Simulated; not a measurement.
# C (sc type): how the settings move a single-point run

How sensitive is a single-point run of C (sc type) to its settings? A reference run comes first, then one run with altered input.

Method: reference: DFT, PBE, norm-conserving pseudopotentials, the program's default files, scalar-relativistic.

## (1) The starting structure

It takes space group Pm-3m (No. 221, cubic). Conventional cell: a = 1.776 Å, b = 1.776 Å, c = 1.776 Å, α = 90.00°, β = 90.00°, γ = 90.00°. C (site symmetry m-3m) is surrounded by 6 C at 1.78 Å.

Coordinates:

```cif
data_structure
_symmetry_space_group_name_H-M 'P 1'
_symmetry_Int_Tables_number 1
_cell_length_a 1.7762
_cell_length_b 1.7762
_cell_length_c 1.7762
_cell_angle_alpha 90.000
_cell_angle_beta 90.000
_cell_angle_gamma 90.000
_cell_volume 5.60
loop_
_atom_site_label
_atom_site_type_symbol
_atom_site_fract_x
_atom_site_fract_y
_atom_site_fract_z
_atom_site_occupancy
C1 C 0.00000 0.00000 0.00000 1
```

## (2) Reference

Contents of input.yaml:

```yaml
crystal:
  lattice:
    - [1.7762261763, 0.0, 0.0]
    - [0.0, 1.7762261763, 0.0]
    - [0.0, 0.0, 1.7762261763]
  atoms:
    - { symbol: C, position: [0.0, 0.0, 0.0] }
kpoints:
  mp_grid: { grid: [20, 20, 20] }
scf:
  occupations: { method: fermi_dirac, width: 0.08 }
hamiltonian:
  xc: pbe
  pseudopotentials: { kind: nc }
output:
  forces: true
  stress: true
  eigenvalues: true
```

Started as:

```sh
dft run input.yaml --threads 1 --pin off --max-ram 2048MiB --backend cpu --events-out ev --progress --plain --runs-dir out
```

The main lines of its log:

```text
[...]
Basis set: ecut = 1115.666836 eV, 461 PW (Γ), exchange–correlation on 40×40×40 points (8 copies of the dense FFT grid, shifted against one another)
[...]
k-points: 286 of 8000
[...]
SCF iter   1: F=—  HF=-161.278691 eV  |F-HF|=—  |Δ(HF+E_count)|=         —  Δρ=5.31e-2  dr2=8.63e-2  ethr=3.10e-3  ⟨swp⟩=4.9  Hψ=15514  notcnv=0
preconditioner: auto → none  [metal: Δε(μ)=0.073 eV  Ē_g=25.469 eV  σ=0.080 eV  W_gap=0.22  n_scr=0 (ndim 8)  ℏωp=31.4 eV  f_vac=0.000  D(μ)=0.37/eV (n_scr^D=0)]
SCF iter   2: F=—  HF=-161.272204 eV  |F-HF|=—  |Δ(HF+E_count)|=   6.49e-3  Δρ=2.50e-2  dr2=1.72e-2  ethr=2.16e-3  ⟨swp⟩=1.0  Hψ=4004  notcnv=0
[...]
SCF iter   4: F=—  HF=-161.274777 eV  |F-HF|=—  |Δ(HF+E_count)|=   6.74e-5  Δρ=1.17e-4  dr2=3.29e-7  ethr=2.08e-6  ⟨swp⟩=1.8  Hψ=2018  notcnv=0  defer=23
SCF iter   5: F=-161.274777 eV  HF=-161.274777 eV  |F-HF|=1.61e-9  |Δ(HF+E_count)|=   7.70e-8  Δρ=7.96e-6  dr2=7.92e-10  ethr=2.50e-9  ⟨swp⟩=6.8  Hψ=9852  notcnv=0
[...]
SCF converged after 5 iterations
Free energy (F): -161.274777 eV
[...]
E sigma→0 (E₀):  -161.271026 eV
[...]
Fermi energy:    14.348870 eV
[...]
  P = ⅓ Tr σ = -0.1592 GPa (-1.592 kbar)
[...]
```

It took 1.4 s on 1 thread of Intel Xeon Platinum 8488C (Sapphire Rapids), shared host; peak memory 0.27 GiB.

## (3) Variant: mixing.algorithm broyden, mixing.beta 0.1, mixing.ndim 4

Edit input.yaml of step 2 so:

```diff
@@ -11,2 +11,3 @@
   occupations: { method: fermi_dirac, width: 0.08 }
+  mixing: { algorithm: broyden, beta: 0.1, ndim: 4 }
 hamiltonian:
```

Started as:

```sh
dft run input.yaml --threads 1 --pin off --max-ram 2048MiB --backend cpu --events-out ev --progress --plain --runs-dir out
```

Standard output:

```text
Engine: dft
Pseudopotentials: kind: nc
Pseudopotential: C, nc, valence charge 4, recommended cutoff 1115.666836 eV (normal), C.nc.paw
Functional definition: PBE
  parameter kappa = 0.804
  parameter beta = 0.06672455060314922
  exchange = pbe_x(kappa = kappa, mu = beta*pi^2/3)
  correlation = pbe_c(beta = beta)
Crystal: 1 atoms, lattice volume = 5.604 Å³
Basis set: ecut = 1115.666836 eV, 461 PW (Γ), exchange–correlation on 40×40×40 points (8 copies of the dense FFT grid, shifted against one another)
Bands: 6, of which v1, the nominal top of the filled ones, is band 2 counted from 1 (1 counted from 0)
Symmetry: 48 space group operations
Space group: Pm-3m (ITA 221), of the structure as read, at distance tolerance 1.8e-5 Å
k-points: 286 of 8000
Non-local potential: C, projectors of the file, l = 0: 2, l = 1: 2
Initial density: superposition of atomic densities (chi_scale 0.1, normalization cell)
Initial wavefunctions: pseudopotential atomic-orbital guess
Functional: x = pbe(κ = 0.804, μ = 0.2195149727645171), c = pbe(β = 0.06672455060314922)
SCF iter   1: F=—  HF=-161.278691 eV  |F-HF|=—  |Δ(HF+E_count)|=         —  Δρ=5.31e-2  dr2=8.63e-2  ethr=3.10e-3  ⟨swp⟩=4.9  Hψ=15514  notcnv=0
preconditioner: auto → none  [metal: Δε(μ)=0.073 eV  Ē_g=25.469 eV  σ=0.080 eV  W_gap=0.22  n_scr=0 (ndim 4)  ℏωp=31.4 eV  f_vac=0.000  D(μ)=0.37/eV (n_scr^D=0)]
SCF iter   2: F=—  HF=-161.276311 eV  |F-HF|=—  |Δ(HF+E_count)|=   2.38e-3  Δρ=4.73e-2  dr2=6.78e-2  ethr=2.16e-3  ⟨swp⟩=1.0  Hψ=4004  notcnv=0  κ⁻¹=1.0e0(r=1)
SCF iter   3: F=—  HF=-161.274319 eV  |F-HF|=—  |Δ(HF+E_count)|=   1.99e-3  Δρ=7.32e-3  dr2=9.48e-4  ethr=1.69e-3  ⟨swp⟩=2.9  Hψ=3275  notcnv=0  κ⁻¹=1.6e-5(r=2)
SCF iter   4: F=—  HF=-161.275197 eV  |F-HF|=—  |Δ(HF+E_count)|=   8.78e-4  Δρ=5.74e-3  dr2=1.17e-3  ethr=2.37e-5  ⟨swp⟩=2.4  Hψ=2452  notcnv=0  κ⁻¹=6.8e-7(r=3)
SCF iter   5: F=—  HF=-161.274780 eV  |F-HF|=—  |Δ(HF+E_count)|=   4.17e-4  Δρ=5.33e-4  dr2=9.77e-6  ethr=2.37e-5  ⟨swp⟩=2.3  Hψ=2225  notcnv=0  κ⁻¹=5.6e-9(r=4)
SCF iter   6: F=—  HF=-161.274776 eV  |F-HF|=—  |Δ(HF+E_count)|=   3.79e-6  Δρ=1.56e-4  dr2=3.59e-7  ethr=2.44e-7  ⟨swp⟩=2.0  Hψ=2200  notcnv=0  defer=3  κ⁻¹=8.0e-8(r=4)
SCF iter   7: F=-161.274777 eV  HF=-161.274777 eV  |F-HF|=9.16e-10  |Δ(HF+E_count)|=   8.90e-7  Δρ=1.48e-5  dr2=4.20e-9  ethr=2.50e-9  ⟨swp⟩=5.7  Hψ=9289  notcnv=0
SCF 1 converged in 7 iterations: F = -161.274777 eV  dr2 = 4.20e-9
SCF converged after 7 iterations
Stability not checked: this state was not tested for a lower state beside it, because the mixer in use, unlike msr1, does not test its closes by its own steps (another_mixer; see scf.mixing.algorithm and scf.lower_state_search)
Free energy (F): -161.274777 eV
Harris-Foulkes:  -161.274777 eV  (|F-HF|=9.16e-10)
Internal energy: -161.267276 eV  (E = F + TS)
E sigma→0 (E₀):  -161.271026 eV
Entropy (-TS):   -0.007500 eV (-7.500 meV/atom)
Fermi energy:    14.348886 eV
--- Per-component energies (eV) ---
  E_band       = 23.139199
  E_kinetic    = 107.400107
  E_local      = -36.679591  (includes V_loc(G=0)·N_el)
  E_nonlocal   = 3.426152
  E_hartree    = 5.739439
  E_xc         = -57.140432
  E_vxc        = -62.486449  (∫ρ·V_xc dr)
  E_ewald      = -184.012952
  E_smearing   = -0.007500  (= −TS)
  E_closure    = -0.000000  (closes the sum)
  Σ components = -161.274777   (vs F -161.274777, Δ=0.00e0)
--- Forces (eV/Å), atoms counted from 1 ---
  atom   1  C      0.00000000    -0.00000000     0.00000000
  max |Σ_I F_I| component: 1.39e-32 eV/Å
--- Stress (GPa, compression-positive) ---
       -0.158662       0.000000       0.000000
        0.000000      -0.158662       0.000000
        0.000000       0.000000      -0.158662
  P = ⅓ Tr σ = -0.1587 GPa (-1.587 kbar)
--- Band table (eV; the first three rows and the last of 286) ---
  k-point 0: bands = ["-7.6013", "23.7422", "23.7422", "23.7422", "39.8728", "39.8728"]
  k-point 1: bands = ["-7.5036", "23.0118", "23.8078", "23.8078", "39.9824", "40.6637"]
  k-point 2: bands = ["-7.2104", "21.1664", "24.0011", "24.0011", "40.3101", "42.6170"]
  k-point 285: bands = ["13.4651", "13.4651", "13.4651", "22.8578", "31.8893", "31.8893"]
```

Wall time 1.6 s (1 thread of Intel Xeon Platinum 8488C (Sapphire Rapids), shared host); peak memory 0.28 GiB.

With the changed mixing the energy agrees within 0.5 meV/atom. Cost: 7 SCF cycles against 5.

## (4) Side by side

| run | ending | energy change | pressure (GPa) | gap (eV) | force (eV/Å) | cycles | time |
| --- | --- | --- | --- | --- | --- | --- | --- |
| reference | converged | 0 | -0.2 | 0.00 | 0.00 | 5 | 1.4 s |
| 1: mixing.algorithm broyden, mixing.beta 0.1, mixing.ndim 4 | converged | 0.0 meV/atom | -0.2 | 0.00 | 0.00 | 7 | 1.6 s |

Residual by cycle in the longest SCF loop of each run; runs are numbered as in the table. The quantity is the density residual dr2, in eV.

| cycle | reference | run 1 |
| --- | --- | --- |
| 1 | 0.0863 | 0.0863 |
| 2 | 0.0172 | 0.0678 |
| 3 | 8.3e-5 | 9.5e-4 |
| 4 | 3.3e-7 | 0.00117 |
| 5 | 7.9e-10 | 9.8e-6 |
| 6 | - | 3.6e-7 |
| 7 | - | 4.2e-9 |

**Reading.** With the changed mixing the energy agrees within 0.5 meV/atom. Cost: 7 SCF cycles against 5.
